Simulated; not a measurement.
# In3GaN2: what a guessed cell relaxes into, part 2 of 3

The task: take a trial cell of In3GaN2 to zero force and stress.

DFT PBE, scalar-relativistic, plane waves, PAW. Earlier steps stand in the parts before.

## 4. Coarse relaxation

Contents of input.yaml:

```yaml
crystal:
  lattice:
    - [-3.01939735, 3.01939735, 3.33825374]
    - [3.01939735, -3.01939735, 3.33825374]
    - [3.01939735, 3.01939735, -3.33825374]
  atoms:
    - { symbol: In, position: [0.0, 0.0, 0.0] }
    - { symbol: In, position: [0.5, 0.0, 0.5] }
    - { symbol: In, position: [0.0, 0.5, 0.5] }
    - { symbol: Ga, position: [0.5, 0.5, 0.0] }
    - { symbol: "N", position: [0.75, 0.25, 0.5] }
    - { symbol: "N", position: [0.25, 0.75, 0.5] }
basis:
  ecutwfc: 420
kpoints:
  mp_grid: { grid: [4, 4, 4] }
hamiltonian:
  xc: pbe
scf:
  occupations: { method: gaussian, width: 0.1 }
  lower_state_search: "off"
output:
  forces: true
  stress: true
  eigenvalues: true
relax:
  adjacent_minimum: "off"
  f_tol: 0.04
  max_steps: 70
  cell: { stress_tol: 0.4 }
```

Started as:

```console
$ dft run input.yaml --threads 1 --pin off --max-ram 2560MiB --backend cpu --events-out ev --progress --plain --runs-dir out
```

Log:

```text
Warning: RAYON_NUM_THREADS=1 ignored (pool sized by the plan → 1); use --threads N
Engine: dft, aarch64-unknown-linux-gnu
Pseudopotentials: kind: paw
Pseudopotential: In, paw, valence charge 13, recommended cutoff 420 eV (normal), In.paw
Pseudopotential: Ga, paw, valence charge 13, recommended cutoff 420 eV (normal), Ga.paw
Pseudopotential: N, paw, valence charge 5, recommended cutoff 420 eV (normal), N.paw
Functional definition: PBE
  parameter kappa = 0.804
  parameter beta = 0.06672455060314922
  exchange = pbe_x(kappa = kappa, mu = beta*pi^2/3)
  correlation = pbe_c(beta = beta)
Crystal: 6 atoms, lattice volume = 121.736 Å³
Basis set: ecut = 420 eV, 2347 PW (Γ), exchange–correlation on 80×80×80 points (8 copies of the dense FFT grid, shifted against one another)
Bands: 38, of which v1, the nominal top of the filled ones, is band 31 counted from 1 (30 counted from 0)
Symmetry: 16 space group operations
Space group: I4/mmm (ITA 139), of the structure as read, at distance tolerance 5.0e-5 Å
k-points: 13 of 64
Non-local potential: In, projectors of the file, l = 0: 2, l = 1: 2, l = 2: 2, l = 3: 2
Non-local potential: Ga, projectors of the file, l = 0: 2, l = 1: 2, l = 2: 3, l = 3: 1
Non-local potential: N, projectors of the file, l = 0: 2, l = 1: 2, l = 2: 1
PAW form: soft (Blöchl's): semilocal exchange-correlation on the pseudo side does not see the compensation charge
PAW one-centre angular grid: In, 590 points (default); XC on 64 Gauss nodes
PAW one-centre angular grid: Ga, 590 points (default); XC on 64 Gauss nodes
PAW one-centre angular grid: N, 110 points (default); XC on 64 Gauss nodes
Initial density: superposition of atomic densities (neutral atoms: chi_scale 0, normalization atom), corrected by the library's trained network
Initial wavefunctions: pseudopotential atomic-orbital guess
Functional: x = pbe(κ = 0.804, μ = 0.2195149727645171), c = pbe(β = 0.06672455060314922)
SCF iter   1: F=—  HF=-21331.751957 eV  |F-HF|=—  |Δ(HF+E_count)|=         —  Δρ=1.84e-2  dr2=5.13e-1  ethr=1.77e-3  ⟨swp⟩=6.6  Hψ=2106  notcnv=0
preconditioner: auto → Kerker (q_TF=auto, 2.438 Å⁻¹)  [metal: Δε(μ)=0.131 eV  Ē_g=14.979 eV  σ=0.100 eV  W_gap=0.48  n_scr=26 (ndim 8)  ℏωp=26.5 eV  f_vac=0.009  D(μ)=1.87/eV (n_scr^D=12)]
SCF iter   2: F=—  HF=-21331.668676 eV  |F-HF|=—  |Δ(HF+E_count)|=   8.33e-2  Δρ=8.15e-3  dr2=1.22e-1  ethr=8.28e-4  ⟨swp⟩=2.0  Hψ=647  notcnv=0  defer=10
preconditioner: auto → Resta (q_TF=auto, 2.438 Å⁻¹)  ε∞=4.2  [insulator: Δε(μ)=0.110 eV  Ē_g=14.927 eV  σ=0.100 eV  W_gap=0.54  n_scr=26 (ndim 8)  ℏωp=26.5 eV  f_vac=0.007  D(μ)=2.25/eV (n_scr^D=12)  ε∞_Penn≈4.2]
SCF iter   3: F=—  HF=-21331.642381 eV  |F-HF|=—  |Δ(HF+E_count)|=   2.63e-2  Δρ=1.47e-3  dr2=3.15e-3  ethr=1.98e-4  ⟨swp⟩=2.0  Hψ=793  notcnv=0  defer=10
SCF iter   4: F=—  HF=-21331.641835 eV  |F-HF|=—  |Δ(HF+E_count)|=   5.47e-4  Δρ=5.09e-4  dr2=1.80e-4  ethr=5.08e-6  ⟨swp⟩=2.0  Hψ=850  notcnv=0  defer=10
SCF iter   5: F=—  HF=-21331.641713 eV  |F-HF|=—  |Δ(HF+E_count)|=   1.21e-4  Δρ=1.92e-4  dr2=3.34e-5  ethr=2.91e-7  ⟨swp⟩=2.0  Hψ=844  notcnv=0  defer=10
SCF iter   6: F=—  HF=-21331.641733 eV  |F-HF|=—  |Δ(HF+E_count)|=   1.95e-5  Δρ=6.76e-5  dr2=6.99e-6  ethr=5.38e-8  ⟨swp⟩=2.0  Hψ=830  notcnv=0  defer=10
SCF iter   7: F=—  HF=-21331.641737 eV  |F-HF|=—  |Δ(HF+E_count)|=   3.83e-6  Δρ=2.07e-5  dr2=6.82e-7  ethr=1.13e-8  ⟨swp⟩=2.2  Hψ=680  notcnv=0  defer=10
SCF iter   8: F=-21331.641737 eV  HF=-21331.641737 eV  |F-HF|=6.56e-8  |Δ(HF+E_count)|=   6.54e-7  Δρ=4.88e-6  dr2=2.78e-8  ethr=1.61e-10  ⟨swp⟩=10.2  Hψ=2391  notcnv=0
SCF 1 converged in 8 iterations: F = -21331.641737 eV  dr2 = 2.78e-8
relax step   1: F+E_penalty+E_count = -21331.64173736 eV  Δ(F+E_penalty+E_count) = +0.000e0 eV  max|allowed force component| = 8.384e-18 eV/Å  Δτ_max = 0.0000 Å  P = +41.756 GPa  Ω = 121.736 Å³  (8 SCF iters, dr2 threshold 1.00e-7 eV, accepted)
Crystal: 6 atoms, lattice volume = 129.004 Å³
Basis set: ecut = 420 eV, 2523 PW (Γ), exchange–correlation on 80×80×80 points (8 copies of the dense FFT grid, shifted against one another)
Initial density: handed on by an earlier stage of this run
Initial wavefunctions: those handed on with the density
iter 1 solved again at ethr=1.45e-3 eV; its pass at ethr=3.10e-3 eV (dr2=9.01e-1 eV) is discarded
SCF iter   1: F=—  HF=-21335.074790 eV  |F-HF|=—  |Δ(HF+E_count)|=         —  Δρ=2.38e-2  dr2=9.03e-1  ethr=1.45e-3  ⟨swp⟩=1.1  Hψ=2829  notcnv=0
preconditioner: auto → LDOS  [insulator: Δε(μ)=0.220 eV  Ē_g=14.529 eV  σ=0.100 eV  W_gap=0.79  n_scr=26 (ndim 8)  ℏωp=25.7 eV  f_vac=0.012  D(μ)=1.42/eV (n_scr^D=8)  ε∞_Penn≈4.1  β→1.0]
SCF iter   2: F=—  HF=-21335.176950 eV  |F-HF|=—  |Δ(HF+E_count)|=   1.02e-1  Δρ=2.93e-2  dr2=1.45e0  ethr=1.45e-3  ⟨swp⟩=3.0  Hψ=1082  notcnv=0
preconditioner: auto → Kerker (q_TF=auto, 2.415 Å⁻¹)  [metal: Δε(μ)=0.060 eV  Ē_g=14.447 eV  σ=0.100 eV  W_gap=0.33  n_scr=26 (ndim 8)  ℏωp=25.7 eV  f_vac=0.007  D(μ)=2.92/eV (n_scr^D=14)  β→0.5]
SCF iter   3: F=—  HF=-21334.910330 eV  |F-HF|=—  |Δ(HF+E_count)|=   2.67e-1  Δρ=4.41e-3  dr2=4.09e-2  ethr=1.45e-3  ⟨swp⟩=2.0  Hψ=749  notcnv=0  defer=17
SCF iter   4: F=—  HF=-21334.903839 eV  |F-HF|=—  |Δ(HF+E_count)|=   6.49e-3  Δρ=8.65e-4  dr2=9.55e-4  ethr=6.60e-5  ⟨swp⟩=2.0  Hψ=592  notcnv=0  defer=18
SCF iter   5: F=—  HF=-21334.903699 eV  |F-HF|=—  |Δ(HF+E_count)|=   1.40e-4  Δρ=3.87e-4  dr2=2.20e-4  ethr=1.54e-6  ⟨swp⟩=2.1  Hψ=817  notcnv=0  defer=18
SCF iter   6: F=—  HF=-21334.903689 eV  |F-HF|=—  |Δ(HF+E_count)|=   1.08e-5  Δρ=2.08e-4  dr2=5.50e-5  ethr=3.55e-7  ⟨swp⟩=2.0  Hψ=825  notcnv=0  defer=18
SCF iter   7: F=—  HF=-21334.903661 eV  |F-HF|=—  |Δ(HF+E_count)|=   2.78e-5  Δρ=5.07e-5  dr2=4.02e-6  ethr=8.87e-8  ⟨swp⟩=2.0  Hψ=851  notcnv=0  defer=18
SCF iter   8: F=—  HF=-21334.903663 eV  |F-HF|=—  |Δ(HF+E_count)|=   1.90e-6  Δρ=1.85e-5  dr2=6.31e-7  ethr=9.68e-10  ⟨swp⟩=10.2  Hψ=2331  notcnv=0
SCF iter   9: F=-21334.903663 eV  HF=-21334.903663 eV  |F-HF|=2.37e-9  |Δ(HF+E_count)|=   3.94e-7  Δρ=3.83e-6  dr2=2.77e-8  ethr=9.68e-10  ⟨swp⟩=5.0  Hψ=1701  notcnv=0
SCF 2 converged in 9 iterations: F = -21334.903663 eV  dr2 = 2.77e-8
relax step   2: F+E_penalty+E_count = -21334.90366313 eV  Δ(F+E_penalty+E_count) = -3.262e0 eV  max|allowed force component| = 6.939e-18 eV/Å  Δτ_max = 0.0000 Å  P = +24.912 GPa  Ω = 129.004 Å³  energy of the carried Pulay correction = -1.218e-2 eV  (9 SCF iters, dr2 threshold 6.00e-7 eV, accepted)
Crystal: 6 atoms, lattice volume = 136.737 Å³
Basis set: ecut = 420 eV, 2701 PW (Γ), exchange–correlation on 80×80×80 points (8 copies of the dense FFT grid, shifted against one another)
iter 1 solved again at ethr=1.13e-3 eV; its pass at ethr=3.10e-3 eV (dr2=7.00e-1 eV) is discarded
SCF iter   1: F=—  HF=-21336.859446 eV  |F-HF|=—  |Δ(HF+E_count)|=         —  Δρ=1.97e-2  dr2=7.01e-1  ethr=1.13e-3  ⟨swp⟩=1.0  Hψ=2879  notcnv=0
preconditioner: auto → LDOS  [metal: Δε(μ)=0.036 eV  Ē_g=14.166 eV  σ=0.100 eV  W_gap=0.20  n_scr=26 (ndim 8)  ℏωp=25.0 eV  f_vac=0.018  D(μ)=2.30/eV (n_scr^D=14)  β→1.0]
SCF iter   2: F=—  HF=-21336.887983 eV  |F-HF|=—  |Δ(HF+E_count)|=   2.85e-2  Δρ=2.17e-2  dr2=8.95e-1  ethr=1.13e-3  ⟨swp⟩=3.1  Hψ=1052  notcnv=0
SCF iter   3: F=—  HF=-21336.740593 eV  |F-HF|=—  |Δ(HF+E_count)|=   1.47e-1  Δρ=9.04e-4  dr2=1.94e-3  ethr=1.13e-3  ⟨swp⟩=2.0  Hψ=739  notcnv=0  defer=18
SCF iter   4: F=—  HF=-21336.740584 eV  |F-HF|=—  |Δ(HF+E_count)|=   9.27e-6  Δρ=3.49e-4  dr2=1.75e-4  ethr=3.13e-6  ⟨swp⟩=2.0  Hψ=875  notcnv=0  defer=18
SCF iter   5: F=—  HF=-21336.740554 eV  |F-HF|=—  |Δ(HF+E_count)|=   2.99e-5  Δρ=1.35e-4  dr2=3.09e-5  ethr=2.82e-7  ⟨swp⟩=2.0  Hψ=854  notcnv=0  defer=18
SCF iter   6: F=—  HF=-21336.740557 eV  |F-HF|=—  |Δ(HF+E_count)|=   3.05e-6  Δρ=5.23e-5  dr2=3.66e-6  ethr=4.98e-8  ⟨swp⟩=2.0  Hψ=869  notcnv=0  defer=18
SCF iter   7: F=—  HF=-21336.740558 eV  |F-HF|=—  |Δ(HF+E_count)|=   8.87e-7  Δρ=2.13e-5  dr2=3.54e-7  ethr=9.68e-10  ⟨swp⟩=10.6  Hψ=2528  notcnv=0
SCF iter   8: F=-21336.740558 eV  HF=-21336.740558 eV  |F-HF|=3.37e-8  |Δ(HF+E_count)|=   2.53e-7  Δρ=6.81e-6  dr2=5.59e-8  ethr=5.71e-10  ⟨swp⟩=5.1  Hψ=1861  notcnv=0
SCF 3 converged in 8 iterations: F = -21336.740558 eV  dr2 = 5.59e-8
relax step   3: F+E_penalty+E_count = -21336.74055767 eV  Δ(F+E_penalty+E_count) = -1.837e0 eV  max|allowed force component| = 5.204e-18 eV/Å  Δτ_max = 0.0000 Å  P = +13.293 GPa  Ω = 136.737 Å³  energy of the carried Pulay correction = -2.439e-2 eV  (8 SCF iters, dr2 threshold 6.00e-7 eV, accepted)
[... 12 lines left out ...]
relax step   4: F+E_penalty+E_count = -21337.68218857 eV  Δ(F+E_penalty+E_count) = -9.416e-1 eV  max|allowed force component| = 5.927e-18 eV/Å  Δτ_max = 0.0000 Å  P = +4.786 GPa  Ω = 146.826 Å³  energy of the carried Pulay correction = -3.931e-2 eV  (7 SCF iters, dr2 threshold 6.00e-7 eV, accepted)
[... 13 lines left out ...]
relax step   5: F+E_penalty+E_count = -21337.91786088 eV  Δ(F+E_penalty+E_count) = -2.357e-1 eV  max|allowed force component| = 2.891e-18 eV/Å  Δτ_max = 0.0000 Å  P = -0.090 GPa  Ω = 150.910 Å³  energy of the carried Pulay correction = -4.489e-2 eV  (8 SCF iters, dr2 threshold 6.00e-7 eV, accepted)
[... 9 lines left out ...]
relax step   6: F+E_penalty+E_count = -21337.91804881 eV  Δ(F+E_penalty+E_count) = -1.879e-4 eV  max|allowed force component| = 5.927e-18 eV/Å  Δτ_max = 0.0000 Å  P = +0.004 GPa  Ω = 151.270 Å³  energy of the carried Pulay correction = -4.540e-2 eV  (5 SCF iters, dr2 threshold 6.00e-7 eV, accepted)
[... 11 lines left out ...]
relax step   7: F+E_penalty+E_count = -21338.05653740 eV  Δ(F+E_penalty+E_count) = -1.385e-1 eV  max|allowed force component| = 4.481e-18 eV/Å  Δτ_max = 0.0000 Å  P = +1.063 GPa  Ω = 151.270 Å³  stress off target by 2.36e0 GPa  SCF on the basis re-selected at this cell (its energy is not comparable with the rows above)  (7 SCF iters)
[... 11 lines left out ...]
relax step   8: F+E_penalty+E_count = -21338.06592634 eV  Δ(F+E_penalty+E_count) = -9.389e-3 eV  max|allowed force component| = 1.185e-17 eV/Å  Δτ_max = 0.0000 Å  P = +0.185 GPa  Ω = 153.752 Å³  energy of the carried Pulay correction = -2.400e-3 eV  (5 SCF iters, dr2 threshold 6.00e-7 eV, accepted)
[... 8 lines left out ...]
relax step   9: F+E_penalty+E_count = -21338.06573773 eV  Δ(F+E_penalty+E_count) = +1.886e-4 eV  max|allowed force component| = 6.505e-18 eV/Å  Δτ_max = 0.0000 Å  P = -0.001 GPa  Ω = 154.316 Å³  energy of the carried Pulay correction = -2.984e-3 eV  (4 SCF iters, dr2 threshold 4.31e-7 eV, accepted)
iter 1 solved again at ethr=5.44e-8 eV; its pass at ethr=3.10e-3 eV (dr2=3.37e-5 eV) is discarded
SCF iter   1: F=—  HF=-21338.067397 eV  |F-HF|=—  |Δ(HF+E_count)|=         —  Δρ=1.93e-4  dr2=3.32e-6  ethr=5.44e-8  ⟨swp⟩=3.1  Hψ=3387  notcnv=0
preconditioner: auto → LDOS  [metal: Δε(μ)=0.041 eV  Ē_g=13.468 eV  σ=0.100 eV  W_gap=0.23  n_scr=26 (ndim 8)  ℏωp=23.5 eV  f_vac=0.035  D(μ)=2.45/eV (n_scr^D=14)  β→1.0]
SCF iter   2: F=—  HF=-21338.068705 eV  |F-HF|=—  |Δ(HF+E_count)|=   1.31e-3  Δρ=4.81e-5  dr2=4.06e-6  ethr=5.35e-9  ⟨swp⟩=2.0  Hψ=900  notcnv=0
SCF iter   3: F=—  HF=-21338.068705 eV  |F-HF|=—  |Δ(HF+E_count)|=   9.26e-7  Δρ=1.18e-5  dr2=1.45e-7  ethr=5.35e-9  ⟨swp⟩=2.0  Hψ=883  notcnv=0
SCF iter   4: F=—  HF=-21338.068704 eV  |F-HF|=—  |Δ(HF+E_count)|=   1.15e-7  Δρ=4.88e-6  dr2=2.09e-8  ethr=2.34e-10  ⟨swp⟩=2.0  Hψ=881  notcnv=0
SCF iter   5: F=-21338.068704 eV  HF=-21338.068704 eV  |F-HF|=2.95e-10  |Δ(HF+E_count)|=   1.09e-8  Δρ=9.10e-7  dr2=1.32e-9  ethr=6.19e-12  ⟨swp⟩=3.1  Hψ=1966  notcnv=0
SCF 10 converged in 5 iterations: F = -21338.068704 eV  dr2 = 1.32e-9
relax step  10: F+E_penalty+E_count = -21338.06870441 eV  Δ(F+E_penalty+E_count) = -2.967e-3 eV  max|allowed force component| = 1.026e-17 eV/Å  Δτ_max = 0.0000 Å  P = -0.004 GPa  Ω = 154.316 Å³  stress off target by 6.26e-3 GPa  SCF on the basis re-selected at this cell (its energy is not comparable with the rows above)  (5 SCF iters)
basis re-selected at this cell: Δ(F+E_penalty+E_count) = -2.967e-3 eV, ΔP = -0.003 GPa vs the last step (what re-selecting the basis moved, of the pressure what is left beyond the Pulay correction that the steps carried, after the strain that the cell walked since its last selection, with what the two solves' SCF thresholds leave and, on support functions, any second-order correction that the steps lacked; it is no measure of the basis error at this ecutwfc). This SCF's stress stands 6.26e-3 GPa from its target on what of the cell is left free (relax.cell.stress_tol is 4.00e-1 GPa) and its largest allowed force component is 1.03e-17 eV/Å (relax.f_tol is 4.00e-2 eV/Å): within both
SCF converged after 5 iterations
Free energy (F): -21338.068704 eV
Harris-Foulkes:  -21338.068704 eV  (|F-HF|=2.95e-10)
Internal energy: -21338.056451 eV  (E = F + TS)
E sigma→0 (E₀):  -21338.062578 eV
Entropy (-TS):   -0.012253 eV (-2.042 meV/atom)
Fermi energy:    5.717940 eV
--- Per-component energies (eV) ---
  E_band       = -339.254368
  E_kinetic    = 1086.247240
  E_local      = -6735.687415  (includes V_loc(G=0)·N_el)
  E_nonlocal   = 1614.609358
  E_hartree    = 2768.732956
  E_xc         = -829.892412
  E_vxc        = -500.442310  (∫ρ·V_xc dr)
  E_paw        = -14696.843461  (= ΣΔE_a)
  E_vpaw       = -1341.447522  (= ΣTr[D̂ρ^β])
  E_aug_tail   = 0.000138  (compensation charges beyond the density's cutoff)
  E_ewald      = -4545.222854
  E_smearing   = -0.012253  (= −TS)
  E_closure    = 0.000000  (closes the sum)
  Σ components = -21338.068704   (vs F -21338.068704, Δ=0.00e0)
--- Forces (eV/Å), atoms counted from 1 ---
  atom   1  In    -0.00000000     0.00000000    -0.00000000
  atom   2  In     0.00000000     0.00000000    -0.00000000
  atom   3  In     0.00000000     0.00000000    -0.00000000
  atom   4  Ga     0.00000000     0.00000000     0.00000000
  atom   5  N      0.00000000    -0.00000000     0.00000000
  atom   6  N     -0.00000000     0.00000000     0.00000000
  max |Σ_I F_I| component: 6.07e-18 eV/Å
--- Stress (GPa, compression-positive) ---
       -0.006260      -0.000000       0.000000
       -0.000000      -0.006260       0.000000
        0.000000      -0.000000       0.001156
  P = ⅓ Tr σ = -0.0038 GPa (-0.038 kbar)
--- Band table (eV; the first three rows and the last of 13) ---
  k-point 0: bands = ["-10.2314", "-9.6102", "-9.5862", "-9.5787", "-9.5787", "-9.5422", "-9.2510", "-9.1336", "-9.0585", "-9.0553", "-9.0553", "-8.9141", "-8.5847", "-8.5442", "-8.5368", "-8.4650", "-8.4650", "-8.4388", "-8.3931", "-8.3931", "-7.2729", "-5.9897", "-0.2417", "0.0543", "1.8167", "2.0261", "3.7242", "3.7242", "4.2156", "4.2156", "4.6473", "4.6473", "6.4840", "7.0337", "7.8957", "7.8957", "9.5124", "10.3987"]
  k-point 1: bands = ["-10.2263", "-9.6065", "-9.5779", "-9.5772", "-9.5701", "-9.5383", "-9.1807", "-9.1069", "-9.0486", "-9.0458", "-9.0386", "-8.9349", "-8.6015", "-8.5565", "-8.5530", "-8.5218", "-8.4745", "-8.4675", "-8.4011", "-8.3966", "-7.2846", "-5.8889", "-0.3622", "-0.3374", "1.0621", "2.0761", "3.4334", "3.9331", "4.2579", "4.8960", "5.4621", "5.5035", "6.0204", "7.0450", "8.0462", "8.9636", "9.5970", "10.2464"]
  k-point 2: bands = ["-10.2212", "-9.6029", "-9.5771", "-9.5757", "-9.5535", "-9.5350", "-9.0779", "-9.0693", "-9.0417", "-9.0359", "-9.0158", "-8.9789", "-8.6231", "-8.6207", "-8.5717", "-8.5686", "-8.4848", "-8.4706", "-8.4088", "-8.3997", "-7.2961", "-5.7791", "-0.6782", "-0.4640", "0.6105", "2.1270", "3.2160", "3.9857", "4.1590", "4.7961", "5.1846", "7.2298", "7.4811", "8.2990", "8.9082", "9.3467", "9.6909", "9.9316"]
  k-point 12: bands = ["-10.2151", "-9.6144", "-9.5827", "-9.5781", "-9.5781", "-9.5419", "-9.2103", "-9.1749", "-9.0573", "-9.0527", "-9.0527", "-8.9366", "-8.5945", "-8.5459", "-8.5351", "-8.4613", "-8.4613", "-8.4426", "-8.3953", "-8.3953", "-7.3465", "-5.5997", "-1.9643", "0.9436", "2.1737", "2.3374", "2.3374", "3.4283", "5.1196", "5.1196", "5.4043", "5.5882", "6.6082", "6.6082", "6.7799", "6.7799", "10.1928", "11.2312"]
--- Relaxed structure (8 steps of the walk, 8 accepted, 2 SCFs on fresh bases) ---
  F+E_penalty+E_count = -21338.06870441 eV   max|allowed force component| = 1.026e-17 eV/Å   (the final SCF, on the basis selected at the relaxed cell)
  cell:  # Å, volume = 154.3162 Å³
    - [-3.096334127294446, 3.096334127294446, 4.023980538635219]
    - [3.096334127294446, -3.096334127294446, 4.023980538635219]
    - [3.096334127294446, 3.096334127294446, -4.023980538635219]
  atoms:
    - { symbol: In, position: [-1.537975818277289e-34, 5.866936083775387e-35, 3.2520715247593517e-35] }
    - { symbol: In, position: [0.5, -1.9236545511823392e-33, 0.5] }
    - { symbol: In, position: [1.445362365244811e-34, 0.5, 0.5] }
    - { symbol: Ga, position: [0.5, 0.5, 4.4302369201424715e-34] }
    - { symbol: N, position: [0.75, 0.25, 0.5] }
    - { symbol: N, position: [0.25, 0.75, 0.5] }
```

It took 52 s on 1 thread of Arm Neoverse V1, shared host; peak memory 0.43 GiB.

Step by step:

```csv
step,energy from step 1 (eV/cell),largest force component (eV/Å),pressure (GPa),volume (Å³)
1,0.0000,0.0000,41.76,121.74
2,-3.2619,0.0000,24.91,129.00
3,-5.0988,0.0000,13.29,136.74
4,-6.0405,0.0000,4.79,146.83
5,-6.2761,0.0000,-0.09,150.91
6,-6.2763,0.0000,0.00,151.27
7,-6.4148,0.0000,1.06,151.27
8,-6.4242,0.0000,0.19,153.75
9,-6.4240,0.0000,0.00,154.32
10,-6.4270,0.0000,0.00,154.32
```

Step 1 is the start. Steps 7, 10 each repeat the geometry before them on a plane-wave basis chosen anew, so the energy can jump there without any move.

Lengths and angles in the start's conventional setting:

|  | before | after | change |
| --- | --- | --- | --- |
| a (Å) | 6.039 | 6.193 | +2.5 % |
| b (Å) | 6.039 | 6.193 | +2.5 % |
| c (Å) | 6.677 | 8.048 | +20.5 % |
| volume (Å³/atom) | 20.29 | 25.72 | +26.8 % |
| shortest distance (Å) | 1.669 | 2.012 | +20.5 % |
| space group (0.01 Å) | I4/mmm | I4/mmm | same |

The run keeps the 16 symmetry operations of the start, so it could not have lowered the symmetry.

## 5. Spin check on a coarse mesh

Contents of input.yaml:

```yaml
crystal:
  lattice:
    - [-3.0963341273, 3.0963341273, 4.0239805386]
    - [3.0963341273, -3.0963341273, 4.0239805386]
    - [3.0963341273, 3.0963341273, -4.0239805386]
  atoms:
    - { symbol: In, position: [0.0, 0.0, 0.0] }
    - { symbol: In, position: [0.5, 0.0, 0.5] }
    - { symbol: In, position: [0.0, 0.5, 0.5] }
    - { symbol: Ga, position: [0.5, 0.5, 0.0] }
    - { symbol: "N", position: [0.75, 0.25, 0.5], spin: 1.0 }
    - { symbol: "N", position: [0.25, 0.75, 0.5], spin: 1.0 }
basis:
  ecutwfc: 420
kpoints:
  mp_grid: { grid: [4, 4, 4] }
hamiltonian:
  xc: pbe
scf:
  occupations: { method: gaussian, width: 0.1 }
  lower_state_search: "off"
output:
  forces: true
  stress: true
  eigenvalues: true
  populations: true
magnetization:
  spin_polarized: true
```

Started as:

```console
$ dft run input.yaml --threads 1 --pin off --max-ram 2560MiB --backend cpu --events-out ev --progress --plain --runs-dir out
```

Log (excerpt; [...] marks lines left out):

```text
[...]
SCF converged after 17 iterations
Magnetization: 0.0000 μB (31.0000 up, 31.0000 down)
Absolute magnetization: 0.0000 μB (∫|ρ↑−ρ↓|, with the PAW one-centre terms)
Spin contamination: 0.0000 ħ² per cell (⟨S²⟩ above its minimum at these occupations)
[...]
        0.000000       0.000000       0.001178
  P = ⅓ Tr σ = -0.0038 GPa (-0.038 kbar)
--- Band table (eV; the first three rows and the last of 26) ---
[...]
--- Löwdin populations: 6 sites ---
  site symbol       q [e]    m [muB]
     0     In     12.6648     0.0000
     1     In     12.4714     0.0000
     2     In     12.4714     0.0000
     3     Ga     12.8167     0.0000
     4      N      5.7025    -0.0000
     5      N      5.7025    -0.0000
  spilling = 0.002755 (of n_electrons = 62.000000)
```

Wall time 20 s (1 thread of Arm Neoverse V1, shared host); peak memory 0.48 GiB.

By site:

```
atom  Löwdin electrons
 In1             12.66
 In2             12.47
 In3             12.47
 Ga4             12.82
  N5              5.70
  N6              5.70
```

The Löwdin counts miss 0.17 of the 62 electrons, which the atomic orbitals do not span, so they are no charges.

The same cell is solved with trial moments on N. The largest site moment that stays is 0.00 μB and the cell's total 0.00 μB. The workflow keeps spin only above 0.25 μB on a site, so the next run goes without spin.

(Part 2 of 3 ends here.)
